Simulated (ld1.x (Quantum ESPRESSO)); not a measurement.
# Zn: generating and testing a PAW potential

Task: generate the file, and judge it by its errors in other configurations, its logarithmic derivatives, its ghosts and its cutoff.

The numbers are computed with ld1.x (Quantum ESPRESSO) 7.5 (LDA (PW92), scalar-relativistic, spin-unpolarised reference atom).

**1. The atom and the settings**

Typed settings, in words:

| Property | Result |
| --- | --- |
| element | zinc (Zn, Z = 30) |
| type | PAW |
| frozen core | [Ar] |
| valence charge | 12 |
| reference configuration | 3d10 4s0 4p0 (charge +2) |
| partial waves | 4s (bound, empty): rcut 0.60, rcutus 0.70 bohr; 4s channel at -0.8 Ry: rcut 0.60, rcutus 0.70 bohr; 4p (bound, empty): rcut 1.65, rcutus 2.20 bohr; 4p channel at 1.85 Ry: rcut 1.65, rcutus 2.20 bohr; 3d (bound): rcut 1.50, rcutus 1.70 bohr; 3d channel at 2.65 Ry: rcut 1.50, rcutus 1.70 bohr |
| local potential | all-electron potential smoothed inside 2.05 bohr (lloc = -2) |
| core correction | Bessel-smoothed model core inside 0.55 bohr |
| augmentation charge | PSQ, inside the norm-conserving radii |

An earlier all-electron run gives the scale for the radii.

All-electron outer shells of the reference configuration (LDA (PW92), scalar-relativistic, ld1.x):

```
shell  level (eV)  outermost node (bohr)  outermost maximum (bohr)
   3p     -104.26                   0.25                      0.59
   3d      -31.23                      –                      0.56
   4s      -23.24                   0.84                      1.89
   4p      -15.69                   0.91                      2.25
   4f       -3.59                      –                      7.11
```

**2. Generating the potential**

Zn.in

```
 &input
   title='Zn', zed=30., rel=1, dft='PW', iswitch=3,
   config='[Ar] 3d10 4s0 4p0',
   nld=3, rlderiv=2.40, eminld=-4.0, emaxld=5.0, deld=0.02
 /
 &inputp
   pseudotype=3, lpaw=.true., tm=.true., lloc=-2, rcloc=2.05,
   nlcc=.true., new_core_ps=.true., rcore=0.55,
   which_augfun='PSQ', rmatch_augfun_nc=.true.,
   file_pseudopw='Zn.UPF', file_wfcaegen='ae.wfc', file_wfcncgen='nc.wfc', file_beta='beta', file_chi='chi', file_wfcusgen='us.wfc'
 /
6
4S  1  0   0.00   0.00  0.60  0.70  0.0
4S  1  0   0.00  -0.80  0.60  0.70  0.0
4P  2  1   0.00   0.00  1.65  2.20  0.0
4P  2  1   0.00   1.85  1.65  2.20  0.0
3D  3  2  10.00   0.00  1.50  1.70  0.0
3D  3  2   0.00   2.65  1.50  1.70  0.0
 &test
   configts(1)='3d10 4s0 4p0'
 /
```

Run with:

```bash
ld1.x < Zn.in > Zn.out
```

The output, Zn.out (without the banner and most projector matrices):

```text
     Program LD1 v.7.5
     --------------------------- All-electron run ----------------------------

     Zn
     scalar relativistic calculation

     atomic number is 30.00
     dft =PW   lsd =0 sic =0 latt =0  beta=0.20 tr2=1.0E-14
     Exchange-correlation= PW
                           (   1   4   0   0   0   0   0)
     mesh =1201 r(mesh) =  99.36527 a.u. xmin = -7.00 dx = 0.01250
     1 Ry =  13.60569312 eV, c = 137.03599908

     n l     nl                  e(Ry)          e(Ha)          e(eV)
     1 0     1S 1( 2.00)      -700.3192      -350.1596     -9528.3278
     2 0     2S 1( 2.00)       -86.4913       -43.2457     -1176.7745
     2 1     2P 1( 6.00)       -75.2699       -37.6350     -1024.0996
     3 0     3S 1( 2.00)       -10.9957        -5.4978      -149.6041
     3 1     3P 1( 6.00)        -7.6631        -3.8315      -104.2615
     3 2     3D 1(10.00)        -2.2951        -1.1475       -31.2264
     4 0     4S 1( 0.00)        -1.7080        -0.8540       -23.2379
     4 1     4P 1( 0.00)        -1.1534        -0.5767       -15.6924

     final scf error:  8.0E-15 reached in  28 iterations

     Etot =   -3584.512505 Ry,   -1792.256252 Ha,  -48769.777135 eV

     Ekin =    3640.182703 Ry,    1820.091352 Ha,   49527.208771 eV
     Encl =   -8600.751035 Ry,   -4300.375518 Ha, -117019.179212 eV
     Eh   =    1512.668059 Ry,     756.334030 Ha,   20580.897410 eV
     Exc  =    -136.612232 Ry,     -68.306116 Ha,   -1858.704104 eV

     normalization and overlap integrals

     s(1S/1S) =  1.000000  <r> =   0.0504  <r2> =    0.0034  r(max) =   0.0329
     s(2S/2S) =  1.000000  <r> =   0.2266  <r2> =    0.0606  r(max) =   0.1894
     s(2P/2P) =  1.000000  <r> =   0.1984  <r2> =    0.0483  r(max) =   0.1513
     s(3S/3S) =  1.000000  <r> =   0.6830  <r2> =    0.5395  r(max) =   0.5908
     s(3P/3P) =  1.000000  <r> =   0.7147  <r2> =    0.6040  r(max) =   0.5908
     s(3D/3D) =  1.000000  <r> =   0.8800  <r2> =    1.0188  r(max) =   0.5620
     s(4S/4S) =  1.000000  <r> =   2.1898  <r2> =    5.4566  r(max) =   1.8895
     s(4P/4P) =  1.000000  <r> =   2.6549  <r2> =    8.0725  r(max) =   2.2508

     ------------------------ End of All-electron run ------------------------

     --------------------- Generating PAW atomic setup --------------------

      Generating local potential from pseudized AE potential:
      Matching radius rcloc =   2.0500
      Enforcing V''(0)=0 (lloc=-2)

      Local pseudo, rcloc= 2.062 Estimated cut-off energy=     7.05 Ry

      Computing core charge for nlcc:

       r > 0.56 : true rho core
      Core charge pseudized with two Bessel functions
      Integrated core pseudo-charge :   9.01
      Wfc-us  4S rcutus= 0.704  Estimated cut-off energy=   118.56 Ry
      Wfc-us  4S rcutus= 0.704  Estimated cut-off energy=   121.29 Ry
      Wfc-us  4P rcutus= 2.223  Estimated cut-off energy=    15.11 Ry
      Wfc-us  4P rcutus= 2.223  Estimated cut-off energy=    24.23 Ry
      Wfc-us  3D rcutus= 1.688  Estimated cut-off energy=    41.62 Ry
      Wfc-us  3D rcutus= 1.688  Estimated cut-off energy=    38.47 Ry

     Required augmentation: PSQ   radius:    2.200000

     Q pseudized with Bessel functions
     Expected ecutrho=     666.0288 due to l1=  0   l2=  2

     Estimated PAW energy = -236.295510 Ryd

     The PAW screened D coefficients
    -0.84767    -2.17755     0.00000     0.00000     0.00000     0.00000
    -2.17755    -5.60733     0.00000     0.00000     0.00000     0.00000
     0.00000     0.00000     0.29546     0.32192     0.00000     0.00000
     0.00000     0.00000     0.32192     0.38377     0.00000     0.00000
     0.00000     0.00000     0.00000     0.00000    -3.27890     0.24242
     0.00000     0.00000     0.00000     0.00000     0.24242     0.41346

     The PAW descreened D coefficients (US)
    -0.94260    -2.42336     0.00000     0.00000     0.00000     0.00000
    -2.42336    -6.24404     0.00000     0.00000     0.00000     0.00000
     0.00000     0.00000     0.08178     0.01052     0.00000     0.00000
     0.00000     0.00000     0.01052    -0.09675     0.00000     0.00000
     0.00000     0.00000     0.00000     0.00000    -0.57489     1.25939
     0.00000     0.00000     0.00000     0.00000     1.25939     0.74904

     ------------------- End of pseudopotential generation -------------------

     [... the all-electron block is printed once more ...]


     Computing logarithmic derivative in   2.41107

       Warning: n=1, l=0 expected 0 nodes, found 1
       Setting wfc to zero for this iteration
       (This warning will only be printed once per wavefunction)

       Zero norm: self consistency problem; state:  2 (l=  0, j=0.0)
     Computing logarithmic derivative in   2.41107
     Computing the partial wave expansion
     R is outside the sphere for l=    0 j= 0.00
     R is outside the sphere for l=    0 j= 0.00
     R is outside the sphere for l=    1 j= 0.00
     R is outside the sphere for l=    1 j= 0.00
     R is outside the sphere for l=    2 j= 0.00
     R is outside the sphere for l=    2 j= 0.00

     ---------------------- Testing the pseudopotential ----------------------

     Zn
     scalar relativistic calculation

     atomic number is 30.00   valence charge is 12.00
     dft = SLA  PW   NOGX NOGC   lsd =0 sic =0 latt =0  beta=0.20 tr2=1.0E-14
     mesh =1201 r(mesh) =  99.36527 xmin = -7.00 dx = 0.01250

     n l     nl             e AE (Ry)        e PS (Ry)    De AE-PS (Ry)
     3 2     3D   1(10.00)       -2.29510       -2.29510        0.00000
     1 0     4S   1( 0.00)       -1.70795       -1.70795        0.00000
     2 1     4P   1( 0.00)       -1.15337       -1.15337        0.00000

     eps = 1.7E-17  iter =  4

     Etot =   -3584.512505 Ry,   -1792.256252 Ha,  -48769.777135 eV
     Etotps =  -236.295514 Ry,    -118.147757 Ha,   -3214.964252 eV

     Ekin =     225.573699 Ry,     112.786850 Ha,    3069.086525 eV
     Encl =    -431.600266 Ry,    -215.800133 Ha,   -5872.220768 eV
     Ehrt =     106.343280 Ry,      53.171640 Ha,    1446.874034 eV
     Ecxc =    -136.612227 Ry,     -68.306114 Ha,   -1858.704043 eV
     (Ecc =     -18.549827 Ry,      -9.274914 Ha,    -252.383255 eV)

     ---------------------- End of pseudopotential test ----------------------
```

Run time: 2.9 s. Hardware: 1 thread of Neoverse-V1, shared host. (Generation and the later configuration tests together.)

All-electron and pseudo partial waves u(r) = r·R(r), from the program's wave files:

```
r (bohr)    4s AE    4s PS    4p AE   4p PS
   0.110   0.1626  -0.1518   0.1709  0.0052
   0.220   0.1253  -0.2805   0.0458  0.0206
   0.330  -0.1513  -0.3656  -0.1555  0.0456
   0.440  -0.3240  -0.3916  -0.2697  0.0791
   0.550  -0.3415  -0.3519  -0.2840  0.1199
   0.660  -0.2511  -0.2512  -0.2291  0.1664
   0.770  -0.1064  -0.1064  -0.1366  0.2169
   0.880   0.0550   0.0550  -0.0281  0.2698
   0.990   0.2115   0.2115   0.0832  0.3234
   1.100   0.3517   0.3517   0.1896  0.3762
   1.210   0.4706   0.4706   0.2871  0.4268
   1.320   0.5669   0.5669   0.3736  0.4741
   1.430   0.6413   0.6413   0.4483  0.5173
   1.540   0.6953   0.6953   0.5112  0.5558
   1.650   0.7313   0.7313   0.5625  0.5893
   1.760   0.7515   0.7515   0.6030  0.6173
   1.870   0.7585   0.7585   0.6335  0.6400
   1.980   0.7543   0.7543   0.6549  0.6570
   2.090   0.7412   0.7412   0.6682  0.6685
   2.200   0.7209   0.7209   0.6742  0.6742
   2.310   0.6951   0.6951   0.6739  0.6739
   2.420   0.6652   0.6652   0.6682  0.6682
   2.530   0.6324   0.6324   0.6579  0.6579
   2.640   0.5978   0.5978   0.6437  0.6437
   2.750   0.5621   0.5621   0.6265  0.6265
   2.860   0.5262   0.5262   0.6066  0.6066
```

(Continued in part 2 of 2.)
